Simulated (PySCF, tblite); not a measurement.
# C3H10AsGeN: geometry, infrared bands and NMR shifts

Wanted: the infrared bands and NMR shifts of C3H10AsGeN (`C=CC[AsH][GeH2][NH2]`), by calculation.

Computed with tblite 0.8.0 and PySCF 2.14.0, with density-fitted response routines of our own, on a single molecule in the gas phase. Atoms count from 0, in the outputs and in this text.

### 1 The molecule as given

16 atoms, charge 0, multiplicity 1; geometry from: force field or distance geometry start.

Bonds of the start (Å): C0–C1 1.35, C1–C2 1.49, C2–As3 1.97, As3–Ge4 2.37, Ge4–N5 1.87, C0–H6 1.10, C0–H7 1.07, C1–H8 1.08, C2–H9 1.10, C2–H10 1.11, As3–H11 1.54, Ge4–H12 1.56, Ge4–H13 1.53, N5–H14 1.05, N5–H15 1.06.

### 2 Geometry optimisation with GFN2-xTB

The job: settings as JSON, then the geometry in Å.

```
{"job": {"kind": "relax", "xc": "GFN2-xTB", "basis": "xTB"}, "charge": 0, "multiplicity": 1}
C      3.287700     0.086600     1.099500
C      2.491500     0.050600     0.004800
C      1.226600    -0.728600     0.112600
As    -0.280300     0.487100    -0.240900
Ge    -2.414000    -0.520400     0.007600
N     -3.693100     0.837700    -0.110000
H      4.206200     0.673100     0.969200
H      3.035800    -0.392600     2.021100
H      2.807800     0.558000    -0.889300
H      1.250000    -1.464200    -0.708800
H      1.132100    -1.265400     1.075600
H     -0.128500     1.868800     0.416000
H     -2.775400    -1.527800    -1.126900
H     -2.614100    -1.272400     1.325900
H     -3.197500     1.759700    -0.157700
H     -4.342500     0.858800     0.724700
```

The run is started by

```bash
$ OMP_NUM_THREADS=1 python probes_run.py task.json out
```

This one command runs all jobs of the session in turn.

Standard output:

```text
step      E/eV     max force
  0    -507.53975    3.219
  1    -507.82695    2.748
  2    -508.10475    1.860
  3    -508.37491    0.977
  4    -508.46531    0.964
  5    -508.52805    0.874
  6    -508.60148    0.749
  7    -508.64131    0.626
  8    -508.67371    0.452
  9    -508.70019    0.384
 10    -508.72065    0.332
 11    -508.73365    0.286
 12    -508.74512    0.296
 13    -508.75433    0.275
 14    -508.76051    0.269
 15    -508.76608    0.217
 16    -508.77148    0.160
 17    -508.77586    0.164
 18    -508.77937    0.170
 19    -508.78289    0.159
 20    -508.78738    0.189
 21    -508.79254    0.194
 22    -508.79748    0.200
 23    -508.80192    0.194
 24    -508.80590    0.165
 25    -508.80906    0.156
 26    -508.81114    0.105
 27    -508.81239    0.074
 28    -508.81356    0.099
 29    -508.81522    0.160
 30    -508.81738    0.200
 31    -508.81977    0.182
 32    -508.82212    0.113
 33    -508.82435    0.113
 34    -508.82649    0.120
 35    -508.82876    0.157
 36    -508.83110    0.139
 37    -508.83338    0.127
 38    -508.83569    0.149
 39    -508.83811    0.127
 40    -508.84078    0.162
 41    -508.84390    0.160
 42    -508.84710    0.132
 43    -508.84993    0.146
 44    -508.85246    0.142
 45    -508.85493    0.146
 46    -508.85693    0.147
 47    -508.85835    0.230
 48    -508.85982    0.097
 49    -508.86113    0.095
 50    -508.86226    0.128
 51    -508.86390    0.123
 52    -508.86527    0.078
 53    -508.86661    0.094
 54    -508.86808    0.107
 55    -508.86956    0.100
 56    -508.87083    0.096
 57    -508.87177    0.159
 58    -508.87272    0.080
 59    -508.87373    0.078
 60    -508.87451    0.064
 61    -508.87498    0.051
 62    -508.87551    0.062
 63    -508.87595    0.074
 64    -508.87636    0.062
 65    -508.87668    0.042
 66    -508.87698    0.042
 67    -508.87726    0.047
 68    -508.87750    0.046
 69    -508.87765    0.029
 70    -508.87776    0.033
 71    -508.87785    0.029
 72    -508.87794    0.031
 73    -508.87804    0.024
 74    -508.87812    0.021
 75    -508.87818    0.020
 76    -508.87822    0.017
 77    -508.87826    0.015
 78    -508.87828    0.012
 79    -508.87830    0.013
 80    -508.87832    0.010
 81    -508.87834    0.012
 82    -508.87836    0.013
 83    -508.87838    0.015
 84    -508.87840    0.012
 85    -508.87842    0.014
 86    -508.87843    0.013
 87    -508.87846    0.017
 88    -508.87850    0.024
 89    -508.87854    0.020
 90    -508.87856    0.011
 91    -508.87858    0.010
 92    -508.87859    0.013
 93    -508.87862    0.019
 94    -508.87865    0.021
 95    -508.87869    0.016
 96    -508.87871    0.011
 97    -508.87873    0.009
```

Relaxation path: (not every step is listed)

```csv
step,energy from step 0 (eV),largest force (eV/Å)
0,0.0000,3.2190
1,-0.2872,2.7481
2,-0.5650,1.8603
3,-0.8352,0.9767
4,-0.9256,0.9639
5,-0.9883,0.8738
6,-1.0617,0.7493
7,-1.1016,0.6261
8,-1.1340,0.4518
16,-1.2317,0.1603
24,-1.2661,0.1646
32,-1.2824,0.1129
40,-1.3010,0.1620
48,-1.3201,0.0973
56,-1.3311,0.0956
64,-1.3366,0.0621
72,-1.3382,0.0307
80,-1.3386,0.0105
88,-1.3387,0.0236
92,-1.3388,0.0128
93,-1.3389,0.0194
94,-1.3389,0.0212
95,-1.3389,0.0157
96,-1.3390,0.0110
97,-1.3390,0.0091
```

Close pairs (by a distance rule), those that changed most:

```csv
bond,before (Å),after (Å),change (Å)
N5–H15,1.058,1.010,-0.048
Ge4–N5,1.869,1.825,-0.044
C2–As3,1.968,2.011,+0.043
Ge4–H12,1.560,1.521,-0.039
N5–H14,1.048,1.010,-0.038
C0–C1,1.354,1.322,-0.032
As3–H11,1.537,1.512,-0.025
C0–H6,1.098,1.077,-0.021
```

The next job starts from the end point, and lists it.

### 3 Vibrational analysis with GFN2-xTB

The job: settings as JSON, then the geometry in Å.

```
{"job": {"kind": "ir", "xc": "GFN2-xTB", "basis": "xTB"}, "charge": 0, "multiplicity": 1}
C      3.147866     0.079794     1.123575
C      2.488383    -0.101596    -0.007400
C      1.101189    -0.624067    -0.095681
As    -0.154990     0.840114    -0.663391
Ge    -2.121771    -0.308595     0.068952
N     -3.563435     0.802177    -0.068271
H      4.146776     0.480763     1.143421
H      2.714022    -0.175195     2.077335
H      2.948911     0.163450    -0.953400
H      1.037610    -1.402656    -0.862211
H      0.782696    -1.045528     0.859838
H     -0.059528     1.575327     0.654874
H     -2.544077    -1.493727    -0.785590
H     -2.024108    -0.946762     1.473290
H     -3.453536     1.728482     0.319814
H     -4.453606     0.436966     0.238399
```

Standard output:

```text
mode    cm-1     km/mol
  1      16.1      1.04
  2      36.2      0.54
  3      76.3      0.41
  4      83.7      0.24
  5     139.6      0.25
  6     190.3     31.84
  7     207.0      0.42
  8     265.2      0.68
  9     356.6     42.85
 10     395.0      9.64
 11     503.8     76.84
 12     513.4    169.09
 13     587.9     73.15
 14     636.8     54.89
 15     642.2    219.71
 16     649.5     84.27
 17     678.5     16.15
 18     694.8      2.82
 19     806.3    368.91
 20     848.4     42.48
 21     865.8    307.57
 22     884.9     25.46
 23     952.0     17.48
 24    1005.2     13.31
 25    1049.3      5.37
 26    1159.0     22.99
 27    1187.2      4.99
 28    1287.2      4.73
 29    1407.4      3.44
 30    1440.6      2.06
 31    1503.6     29.37
 32    1656.5    544.23
 33    1705.3     26.50
 34    1836.3    166.90
 35    1856.6   1108.96
 36    2917.9     42.47
 37    2947.0     21.13
 38    3019.0     44.44
 39    3092.0     22.96
 40    3124.0     49.73
 41    3421.6      1.76
 42    3449.3      7.02
```

Which atoms move in the most intense modes:

```csv
cm⁻¹,km/mol,atoms
513,169.1,"C2 21 %, N5 15 %, H14 11 %"
642,219.7,"H13 50 %, H11 16 %, H12 10 %"
650,84.3,"N5 36 %, H15 23 %, H14 15 %, Ge4 12 %"
806,368.9,"H14 33 %, H15 27 %, H12 19 %, N5 12 %"
866,307.6,"H12 51 %, H13 43 %"
1656,544.2,H13 96 %
1836,166.9,"H11 78 %, H12 21 %"
1857,1109.0,"H12 75 %, H11 21 %"
```

### 4 Shielding tensors: PBE0/pcSseg-1

Settings changed since step 3:

```diff
@@ -1,2 +1,2 @@
-{"job": {"kind": "ir", "xc": "GFN2-xTB", "basis": "xTB"}, "charge": 0, "multiplicity": 1}
+{"job": {"kind": "nmr", "xc": "PBE0", "basis": "pcSseg-1"}, "charge": 0, "multiplicity": 1}
 C      3.147866     0.079794     1.123575
```

Method: GIAO PBE0/pcSseg-1 NMR shielding, non-relativistic, gas phase.

Standard output:

```text
coarse grid: 60128 points
cycle   1  E = -4486.6242514765  dE = -1.064e+00  |g| = 1.167e+00  |ddm| = 3.739e+00
cycle   2  E = -4486.5579826218  dE =  6.627e-02  |g| = 1.170e+00  |ddm| = 1.166e+00
cycle   3  E = -4486.7224123428  dE = -1.644e-01  |g| = 2.023e-01  |ddm| = 8.532e-01
cycle   4  E = -4486.7302134401  dE = -7.801e-03  |g| = 6.064e-02  |ddm| = 1.834e-01
cycle   5  E = -4486.7308193917  dE = -6.060e-04  |g| = 1.136e-02  |ddm| = 4.643e-02
cycle   6  E = -4486.7308488266  dE = -2.943e-05  |g| = 2.437e-03  |ddm| = 1.452e-02
cycle   7  E = -4486.7308503553  dE = -1.529e-06  |g| = 7.972e-04  |ddm| = 2.922e-03
final grid: 124448 points
cycle   8  E = -4486.7308930087  dE =  4.287e-08  |g| = 1.059e-03  |ddm| = 2.450e-03
cycle   9  E = -4486.7308927092  dE =  2.995e-07  |g| = 1.503e-03  |ddm| = 2.131e-03
cycle  10  E = -4486.7308932821  dE = -5.729e-07  |g| = 1.656e-04  |ddm| = 1.286e-03
cycle  11  E = -4486.7308932887  dE = -6.597e-09  |g| = 1.748e-05  |ddm| = 1.388e-04
cycle  12  E = -4486.7308932888  dE = -7.549e-11  |g| = 7.401e-06  |ddm| = 2.998e-05
converged SCF energy = -4486.7308932888

GIAO shielding tensors (ppm)
atom      isotropic    diamagn.    paramagn.     s11        s22        s33       span
  0 C       65.246     252.839    -187.593    -46.475     85.244    156.968    203.443
  1 C       40.682     255.183    -214.500    -82.711     47.239    157.518    240.229
  2 C      159.375     249.547     -90.172    139.984    157.376    180.765     40.781
  3 As    1717.956    2877.321   -1159.365   1490.646   1660.648   2002.573    511.927
  4 Ge    1396.660    2756.063   -1359.403   1262.146   1364.350   1563.483    301.337
  5 N      268.462     315.763     -47.301    230.099    258.147    317.141     87.042
  6 H       26.446      27.302      -0.856     23.425     25.198     30.715      7.290
  7 H       26.296      31.487      -5.190     22.468     25.213     31.208      8.740
  8 H       25.330      29.927      -4.597     22.448     24.362     29.180      6.731
  9 H       29.647      31.475      -1.828     24.049     28.641     36.252     12.204
 10 H       28.855      33.321      -4.466     22.673     28.844     35.046     12.373
 11 H       29.053      31.751      -2.697     22.088     25.602     39.470     17.382
 12 H       26.792      29.420      -2.628     20.072     22.423     37.879     17.807
 13 H       25.877      29.860      -3.983     18.593     21.907     37.133     18.540
 14 H       32.058      31.533       0.524     22.872     30.015     43.286     20.414
 15 H       32.003      28.519       3.483     22.716     27.095     46.196     23.480
```

Run time: 41 s. Hardware: 1 thread of Arm Neoverse V1, shared host; peak memory 0.85 GiB.

The references, computed at this level on geometries of the same kind, shield at (ppm): 1H TMS 31.72, 13C TMS 186.9, 15N NH3 267.7, 73Ge GeMe4 1331, 75As AsH3 1989. Their shielding less the atom's gives the shift. The references are single molecules in the gas phase, so shifts against H2O, NH3, PH3, H3PO4 or CFCl3 are not on the usual liquid scales and can be off by tens of ppm. Shifts against hydride references such as AlH4− lie on their own scale. Atoms listed in one row are averaged.

```csv
atoms,environment,σ (ppm),δ (ppm)
C1,alkene CH,40.7,146.2
C0,terminal =CH2 carbon,65.2,121.7
C2,allylic sp3 CH2 bonded to As,159.4,27.6
H8,hydrogen on an alkene CH,25.33,6.39
H7,hydrogen on a terminal =CH2 carbon,26.30,5.42
"H12, H13","hydrogen on a germanium bonded to As, N",26.33,5.38
H6,hydrogen on a terminal =CH2 carbon,26.45,5.27
H11,"hydrogen on an arsenic bonded to C, Ge",29.05,2.66
"H9, H10",hydrogen on an allylic sp3 CH2 bonded to As,29.25,2.47
"H14, H15",hydrogen on a nitrogen bonded to Ge,32.03,-0.31
As3,"arsenic bonded to C, Ge, H",1718,271
Ge4,"germanium bonded to As, N, 2 H",1397,-66
N5,"nitrogen bonded to Ge, 2 H",268.5,-0.7
```

Charges from the same density, by scheme (e):

```csv
atoms,Mulliken,IAO,Hirshfeld,ESP fit
C0,-0.15,-0.33,-0.11,-0.53
C1,-0.20,-0.13,-0.05,-0.05
C2,-0.34,-0.42,-0.11,-0.10
As3,-0.14,0.12,0.09,-0.19
Ge4,0.49,0.56,0.29,0.57
N5,-0.67,-0.80,-0.34,-0.98
```

Mayer bond orders: C0–C1 1.97, C1–C2 1.04, C2–As3 0.97, As3–Ge4 0.95, Ge4–N5 0.95.

### 5 Summary of results

| quantity | value |
| --- | --- |
| strongest single infrared mode (GFN2-xTB) | 1857 cm⁻¹, 1109 km/mol |
| zero-point energy (GFN2-xTB) | 71.6 kcal/mol |
| 13C shifts against TMS (PBE0/pcSseg-1) | 146.2, 121.7, 27.6 ppm |
| 1H shifts against TMS (PBE0/pcSseg-1, means over atoms taken as alike) | 6.39, 5.42, 5.38, 5.27, 2.66, 2.47, -0.31 ppm |
| 75As shifts against AsH3 (PBE0/pcSseg-1) | 271 ppm |
| 73Ge shifts against GeMe4 (PBE0/pcSseg-1) | -66 ppm |
| 15N shifts against NH3 (PBE0/pcSseg-1) | -0.7 ppm |

What this shows: The optimisation took 97 steps and gained 1.339 eV; among the close pairs (by a distance rule), N5–H15 changed most, from 1.058 to 1.010 Å. No mode is imaginary among the 42: a minimum at this level. The strongest single mode, at 1857 cm⁻¹, moves mainly H12. GFN2-xTB is a fitted tight-binding method: band positions and strengths are rough. Its intensities can rank the bands wrongly. C1 (alkene CH) lies farthest downfield among carbon, at 146.2 ppm; an sp2 carbon of a C=C bond. H8 (hydrogen on an alkene CH) lies farthest downfield among hydrogen, at 6.39 ppm; attached to an sp2 carbon and in the plane of the double bond. At PBE0/pcSseg-1: The widest tensor belongs to As3: span 512 ppm, with a paramagnetic part of -1159 ppm. Spin-orbit coupling is left out, which matters for shieldings and couplings at and beside the heavy atoms.
